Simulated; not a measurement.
# C5FeO5: the cost of one run

Computed with an electronic-structure code (DFT PBE, Gaussian basis def2-SVP, and further levels as typed in the inputs, unless a step's input says otherwise).

### 1 The system as given

Bond lengths: Fe1–C2 1.810 Å, Fe1–C3 1.810 Å, Fe1–C4 1.810 Å, Fe1–C5 1.810 Å, Fe1–C6 1.810 Å, C2–O7 1.140 Å, C3–O8 1.140 Å, C4–O9 1.140 Å, C5–O10 1.140 Å, C6–O11 1.140 Å. Angles (14 of 15 angles, heavy atoms first): Fe1–C2–O7 180.0°, C2–Fe1–C3 180.0°, C2–Fe1–C4 90.0°, C2–Fe1–C5 90.0°, C2–Fe1–C6 90.0°, C3–Fe1–C4 90.0°, C3–Fe1–C5 90.0°, C3–Fe1–C6 90.0°, C4–Fe1–C5 120.0°, C4–Fe1–C6 120.0°, C5–Fe1–C6 120.0°, Fe1–C3–O8 180.0°, Fe1–C4–O9 180.0°, Fe1–C5–O10 180.0°.

Coordinates:

```xyz
11

Fe    0.0000    0.0000    0.0000
C     0.0000    0.0000    1.8100
C     0.0000    0.0000   -1.8100
C     1.8100    0.0000    0.0000
C    -0.9050    1.5675    0.0000
C    -0.9050   -1.5675    0.0000
O     0.0000    0.0000    2.9500
O     0.0000    0.0000   -2.9500
O     2.9500    0.0000    0.0000
O    -1.4750    2.5548    0.0000
O    -1.4750   -2.5548    0.0000
```

### 2 Relaxing the atoms: C5FeO5

input.yaml reads:

```yaml
relax:
  f_tol: 0.001
  max_steps: 200
crystal:
  periodic: [false, false, false]
  atoms:
    - { symbol: Fe, position_ang: [0.0, 0.0, 0.0] }
    - { symbol: C, position_ang: [0.0, 0.0, 1.81] }
    - { symbol: C, position_ang: [0.0, 0.0, -1.81] }
    - { symbol: C, position_ang: [1.81, 0.0, 0.0] }
    - { symbol: C, position_ang: [-0.905, 1.567506, 0.0] }
    - { symbol: C, position_ang: [-0.905, -1.567506, 0.0] }
    - { symbol: O, position_ang: [0.0, 0.0, 2.95] }
    - { symbol: O, position_ang: [0.0, 0.0, -2.95] }
    - { symbol: O, position_ang: [2.95, 0.0, 0.0] }
    - { symbol: O, position_ang: [-1.475, 2.554775, 0.0] }
    - { symbol: O, position_ang: [-1.475, -2.554775, 0.0] }
basis:
  gaussian: { orbitals: def2-SVP }
hamiltonian:
  xc: pbe
scf:
  lower_state_search: light
```

Launch:

```console
> dft run input.yaml --threads 16 --pin off --max-ram 61440MiB --backend cpu --events-out ev --progress --plain --runs-dir out
```

What time and memory should one allow on 16 threads of Intel Xeon at 2.70GHz, shared host?

About 8.9 s, with a peak of 0.36 GiB.
